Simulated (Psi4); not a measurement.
**C16H11NS (SMILES c1ccc2c(c1)sc1ccc(-n3cccc3)cc12) at 3 levels**

We compute a comparison of 3 runs (HF/DZP, PW6B95/6-31G**) of C16H11NS. 

The calculation is run with Psi4 1.11.

3 further runs of the same task are left out: 3 that didn't finish.

### 1 The structure to begin with

C16H11NS: 29 atoms, total charge 0, spin state singlet. SMILES: `c1ccc2c(c1)sc1ccc(-n3cccc3)cc12`. Geometry: relaxed at GFN2-xTB. This is one conformer, not always the lowest.

Some bond lengths: C1–C2 1.392 Å, C2–C3 1.380 Å, C3–C4 1.392 Å, C4–C5 1.405 Å, C1–C6 1.381 Å, C5–C6 1.385 Å, C5–S7 1.750 Å, S7–C8 1.748 Å, C8–C9 1.384 Å, C9–C10 1.378 Å, C10–C11 1.403 Å, C11–N12 1.398 Å, N12–C13 1.371 Å, C13–C14 1.363 Å, C14–C15 1.412 Å, N12–C16 1.371 Å. Some angles: C1–C2–C3 120.7°, C2–C1–C6 120.7°, C2–C3–C4 119.6°, C3–C4–C5 118.8°, C3–C4–C18 129.3°, C5–C4–C18 111.9°, C4–C5–C6 121.6°, C4–C5–S7 112.7°, C6–C5–S7 125.7°, C1–C6–C5 118.5°.

### 2 A single-point energy at HF/DZP (density fitting, Cartesian functions) (run 1)

The input, c16h11ns.py:

```python
import psi4

psi4.set_memory(3300000000)
psi4.set_num_threads(1)
psi4.core.set_output_file('run.log', False)

molecule = psi4.geometry("""
0 1
C     -4.893480     0.759600     0.000000
C     -3.925230     1.759290     0.000000
C     -2.582830     1.441090     0.000000
C     -2.191880     0.105180     0.000000
C     -3.183160    -0.891050     0.000000
C     -4.531320    -0.573390     0.000000
S     -2.515590    -2.509050     0.000000
C     -0.892340    -1.860930     0.000000
C      0.284430    -2.589610     0.000000
C      1.488230    -1.918160     0.000000
C      1.547170    -0.516100     0.000000
N      2.781060     0.142130     0.000000
C      2.973920     1.499240     0.000000
C      4.310950     1.761930     0.000000
C      4.977130     0.517490     0.000000
C      4.017390    -0.449810     0.000000
C      0.356560     0.203250     0.000000
C     -0.865220    -0.457240     0.000000
H     -5.939200     1.027690     0.000000
H     -4.230370     2.794940     0.000000
H     -1.835720     2.220330     0.000000
H     -5.275290    -1.354770     0.000000
H      0.259460    -3.668010     0.000000
H      2.394230    -2.499990     0.000000
H      2.162270     2.196490     0.000000
H      4.767280     2.731980     0.000000
H      6.037360     0.359060     0.000000
H      4.148460    -1.511720     0.000000
H      0.355720     1.280110     0.000000
symmetry c1
no_reorient
no_com
""")

psi4.set_options({
    'basis': 'DZP',
    'd_convergence': 1e-06,
    'maxiter': 150,
    'level_shift': 0.3,
    'level_shift_cutoff': 1e-09,
})

energy_value, wavefunction = psi4.energy("scf", return_wfn=True)
print(f'scf energy: {energy_value:.10f} Eh')
```

The run is started by

```sh
$ python c16h11ns.py
```

run.log:

```text
[...]
  Running in c1 symmetry.
[...]
  Nuclear repulsion = 1272.093054442670791
[...]
  Multiplicity = 1
[...]
  Nalpha       = 65
  Nbeta        = 65
[...]
    Number of basis functions: 351
[...]
   @DF-RHF iter   1: -1064.01110938093279    1.06475e+00   2.03834e-03 DIIS/ADIIS/SHIFT
[...]
   @DF-RHF iter  12: -1064.36275951435255   -5.06555e-07   6.00004e-07 DIIS/SHIFT
[...]
    Orbital Energies [Eh]
    ---------------------
    Doubly Occupied:
       1A    -91.979227     2A    -15.623703     3A    -11.306469
       4A    -11.279584     5A    -11.274763     6A    -11.264604
       7A    -11.261730     8A    -11.261601     9A    -11.261417
      10A    -11.259240    11A    -11.255184    12A    -11.254494
      13A    -11.254406    14A    -11.254232    15A    -11.252917
      16A    -11.248613    17A    -11.222149    18A    -11.221002
      19A     -8.982136    20A     -6.662105    21A     -6.661388
      22A     -6.659486    23A     -1.328868    24A     -1.215829
      25A     -1.165780    26A     -1.116448    27A     -1.071051
      28A     -1.066575    29A     -1.023449    30A     -0.999716
      31A     -0.985559    32A     -0.955306    33A     -0.885262
      34A     -0.844221    35A     -0.821693    36A     -0.813524
[...]
  @DF-RHF Final Energy: -1064.36275951435255
   => Energetics <=
    Nuclear Repulsion Energy =           1272.0930544426707911
    One-Electron Energy =               -3979.2708659787881516
    Two-Electron Energy =                1642.8150520217650410
    Total Energy =                      -1064.3627595143525468
[...]
 Multipole Moments:
 ------------------------------------------------------------------------------------
     Multipole            Electronic (a.u.)      Nuclear  (a.u.)        Total (a.u.)
 ------------------------------------------------------------------------------------
 L = 1.  Multiply by 2.5417464519 to convert [e a0] to [Debye]
 Dipole X            :         68.8312367          -69.1562283           -0.3249916
 Dipole Y            :         81.0883703          -80.9352692            0.1531011
 Dipole Z            :          0.0000000            0.0000000            0.0000000
 Magnitude           :                                                    0.3592485
[...]
```

Standard output:

```text
scf energy: -1064.3627595144 Eh
```

Wall time 96 s (1 thread of AMD EPYC 7R43 (Zen 3), shared host); peak memory 2.1 GiB.

### 3 The charge distribution at PW6B95/6-31G(d,p) (DKH3, density fitting, Cartesian functions) (run 2)

The input, input.inp:

```
memory 3.3 GB

molecule system {
  0 1
  C     -4.893480     0.759600     0.000000
  C     -3.925230     1.759290     0.000000
  C     -2.582830     1.441090     0.000000
  C     -2.191880     0.105180     0.000000
  C     -3.183160    -0.891050     0.000000
  C     -4.531320    -0.573390     0.000000
  S     -2.515590    -2.509050     0.000000
  C     -0.892340    -1.860930     0.000000
  C      0.284430    -2.589610     0.000000
  C      1.488230    -1.918160     0.000000
  C      1.547170    -0.516100     0.000000
  N      2.781060     0.142130     0.000000
  C      2.973920     1.499240     0.000000
  C      4.310950     1.761930     0.000000
  C      4.977130     0.517490     0.000000
  C      4.017390    -0.449810     0.000000
  C      0.356560     0.203250     0.000000
  C     -0.865220    -0.457240     0.000000
  H     -5.939200     1.027690     0.000000
  H     -4.230370     2.794940     0.000000
  H     -1.835720     2.220330     0.000000
  H     -5.275290    -1.354770     0.000000
  H      0.259460    -3.668010     0.000000
  H      2.394230    -2.499990     0.000000
  H      2.162270     2.196490     0.000000
  H      4.767280     2.731980     0.000000
  H      6.037360     0.359060     0.000000
  H      4.148460    -1.511720     0.000000
  H      0.355720     1.280110     0.000000
  units angstrom
  no_reorient
  no_com
}

set {
  basis 6-31G**
  relativistic dkh
  dkh_order 3
}

result, w = energy('pw6b95', return_wfn=True)
oeprop(w, 'NO_OCCUPATIONS', 'DIPOLE')
```

The run is started by

```sh
$ psi4 input.inp input.out -n 1
```

input.out:

```text
[...]
  Running in cs symmetry.
[...]
  Nuclear repulsion = 1272.093054442670791
[...]
  Multiplicity = 1
[...]
  Nalpha       = 65
  Nbeta        = 65
[...]
    Number of basis functions: 329
[...]
   @DF-RKS iter   1: -1071.00953396104455    8.56837e-01   4.22487e-03 DIIS/ADIIS
[...]
   @DF-RKS iter  10: -1071.68775720150529   -9.05009e-08   3.84303e-07 DIIS
[...]
    Orbital Energies [Eh]
    ---------------------
    Doubly Occupied:
       1Ap   -89.578418     2Ap   -14.547107     3Ap   -10.369983
       4Ap   -10.352456     5Ap   -10.350383     6Ap   -10.333014
       7Ap   -10.329851     8Ap   -10.329682     9Ap   -10.326684
      10Ap   -10.326494    11Ap   -10.326209    12Ap   -10.326019
      13Ap   -10.324643    14Ap   -10.323501    15Ap   -10.321360
      16Ap   -10.318149    17Ap   -10.292662    18Ap   -10.292093
      19Ap    -8.118015    20Ap    -6.013862    21Ap    -6.010584
       1App   -6.005651    22Ap    -1.027260    23Ap    -0.933045
      24Ap    -0.889324    25Ap    -0.853527    26Ap    -0.814850
      27Ap    -0.810199    28Ap    -0.773223    29Ap    -0.755742
      30Ap    -0.741669    31Ap    -0.725435    32Ap    -0.669004
      33Ap    -0.639592    34Ap    -0.619120    35Ap    -0.615757
[...]
  @DF-RKS Final Energy: -1071.68775720150529
   => Energetics <=
    Nuclear Repulsion Energy =           1272.0930544426707911
    One-Electron Energy =               -3984.2956839683683938
    Two-Electron Energy =                1732.3293387246053499
    DFT Exchange-Correlation Energy =     -91.8144664004130959
    Empirical Dispersion Energy =           0.0000000000000000
    VV10 Nonlocal Energy =                  0.0000000000000000
    Total Energy =                      -1071.6877572015050646
[...]
 Multipole Moments:
 ------------------------------------------------------------------------------------
     Multipole            Electronic (a.u.)      Nuclear  (a.u.)        Total (a.u.)
 ------------------------------------------------------------------------------------
 L = 1.  Multiply by 2.5417464519 to convert [e a0] to [Debye]
 Dipole X            :         68.8298987          -69.1562283           -0.3263296
 Dipole Y            :         81.0323074          -80.9352692            0.0970382
 Dipole Z            :          0.0000000            0.0000000            0.0000000
 Magnitude           :                                                    0.3404518
[...]
```

It took 5.9 min on 1 thread of AMD EPYC 7R43 (Zen 3), shared host; peak memory 2.8 GiB.

### 4 The charge distribution at PW6B95/6-31G(d,p) (density fitting, Cartesian functions) (run 3)

The input, job.dat:

```
memory 3.3 GB

molecule system {
  0 1
  C     -4.893480     0.759600     0.000000
  C     -3.925230     1.759290     0.000000
  C     -2.582830     1.441090     0.000000
  C     -2.191880     0.105180     0.000000
  C     -3.183160    -0.891050     0.000000
  C     -4.531320    -0.573390     0.000000
  S     -2.515590    -2.509050     0.000000
  C     -0.892340    -1.860930     0.000000
  C      0.284430    -2.589610     0.000000
  C      1.488230    -1.918160     0.000000
  C      1.547170    -0.516100     0.000000
  N      2.781060     0.142130     0.000000
  C      2.973920     1.499240     0.000000
  C      4.310950     1.761930     0.000000
  C      4.977130     0.517490     0.000000
  C      4.017390    -0.449810     0.000000
  C      0.356560     0.203250     0.000000
  C     -0.865220    -0.457240     0.000000
  H     -5.939200     1.027690     0.000000
  H     -4.230370     2.794940     0.000000
  H     -1.835720     2.220330     0.000000
  H     -5.275290    -1.354770     0.000000
  H      0.259460    -3.668010     0.000000
  H      2.394230    -2.499990     0.000000
  H      2.162270     2.196490     0.000000
  H      4.767280     2.731980     0.000000
  H      6.037360     0.359060     0.000000
  H      4.148460    -1.511720     0.000000
  H      0.355720     1.280110     0.000000
  no_reorient
  no_com
}

set globals {
  basis 6-31G**
}

result, w = energy('pw6b95', return_wfn=True)
oeprop(w, 'NO_OCCUPATIONS', 'DIPOLE')
print_variables()
```

The run is started by

```sh
$ psi4 job.dat job.out -n 1
```

job.out:

```text
[...]
  Running in cs symmetry.
[...]
  Nuclear repulsion = 1272.093054442670791
[...]
  Multiplicity = 1
[...]
  Nalpha       = 65
  Nbeta        = 65
[...]
    Number of basis functions: 329
[...]
   @DF-RKS iter   1: -1069.81738088441421    8.70279e-01   4.22642e-03 DIIS/ADIIS
[...]
   @DF-RKS iter  10: -1070.49674708013004   -9.29849e-08   3.90896e-07 DIIS
[...]
    Orbital Energies [Eh]
    ---------------------
    Doubly Occupied:
       1Ap   -89.279767     2Ap   -14.537962     3Ap   -10.365073
       4Ap   -10.347589     5Ap   -10.345519     6Ap   -10.328138
       7Ap   -10.324976     8Ap   -10.324774     9Ap   -10.321744
      10Ap   -10.321555    11Ap   -10.321286    12Ap   -10.321122
      13Ap   -10.319737    14Ap   -10.318604    15Ap   -10.316438
      16Ap   -10.313247    17Ap   -10.287744    18Ap   -10.287166
      19Ap    -8.067207    20Ap    -6.004617    21Ap    -6.001322
       1App   -5.996408    22Ap    -1.026602    23Ap    -0.932413
      24Ap    -0.888915    25Ap    -0.852857    26Ap    -0.814180
      27Ap    -0.809646    28Ap    -0.772778    29Ap    -0.755302
      30Ap    -0.741267    31Ap    -0.724318    32Ap    -0.668774
      33Ap    -0.639280    34Ap    -0.618873    35Ap    -0.615409
[...]
  @DF-RKS Final Energy: -1070.49674708013004
   => Energetics <=
    Nuclear Repulsion Energy =           1272.0930544426707911
    One-Electron Energy =               -3982.8752666443001544
    Two-Electron Energy =                1732.0690214568880947
    DFT Exchange-Correlation Energy =     -91.7835563353883401
    Empirical Dispersion Energy =           0.0000000000000000
    VV10 Nonlocal Energy =                  0.0000000000000000
    Total Energy =                      -1070.4967470801298077
[...]
 Multipole Moments:
 ------------------------------------------------------------------------------------
     Multipole            Electronic (a.u.)      Nuclear  (a.u.)        Total (a.u.)
 ------------------------------------------------------------------------------------
 L = 1.  Multiply by 2.5417464519 to convert [e a0] to [Debye]
 Dipole X            :         68.8328650          -69.1562283           -0.3233633
 Dipole Y            :         81.0377942          -80.9352692            0.1025250
 Dipole Z            :          0.0000000            0.0000000            0.0000000
 Magnitude           :                                                    0.3392274
[...]
```

It took 5.9 min on 1 thread of AMD EPYC 7R43 (Zen 3), shared host; peak memory 2.8 GiB.

### 5 All runs side by side

```
run                                                        level        task  symmetry   energy (Eh)  dipole moment (D)  HOMO energy (eV)  wall time
  1                HF/DZP (density fitting, Cartesian functions)      energy        c1  -1064.362760               0.91             -7.69       96 s
  2  PW6B95/6-31G** (DKH3, density fitting, Cartesian functions)  properties      auto  -1071.687757               0.87             -5.84    5.9 min
  3        PW6B95/6-31G** (density fitting, Cartesian functions)  properties      auto  -1070.496747               0.86             -5.85    5.9 min
```

### 6 Outcome

| quantity | value |
| --- | --- |
| run 3: total energy | -1070.49675 Eh |
| run 3: dipole moment | 0.86 D |
| run 3: HOMO energy | -5.85 eV |
| run 3: LUMO energy | -0.90 eV |
| run 3: HOMO–LUMO gap | 4.95 eV |

**Reading.** The dipole moment (its size) runs from 0.86 D (PW6B95/6-31G**) to 0.91 D (HF/DZP). The two ends differ in method and basis. Some runs of one species differ in core potentials or relativity; totals across that change don't compare. All runs together took 13 min, the longest 5.9 min.
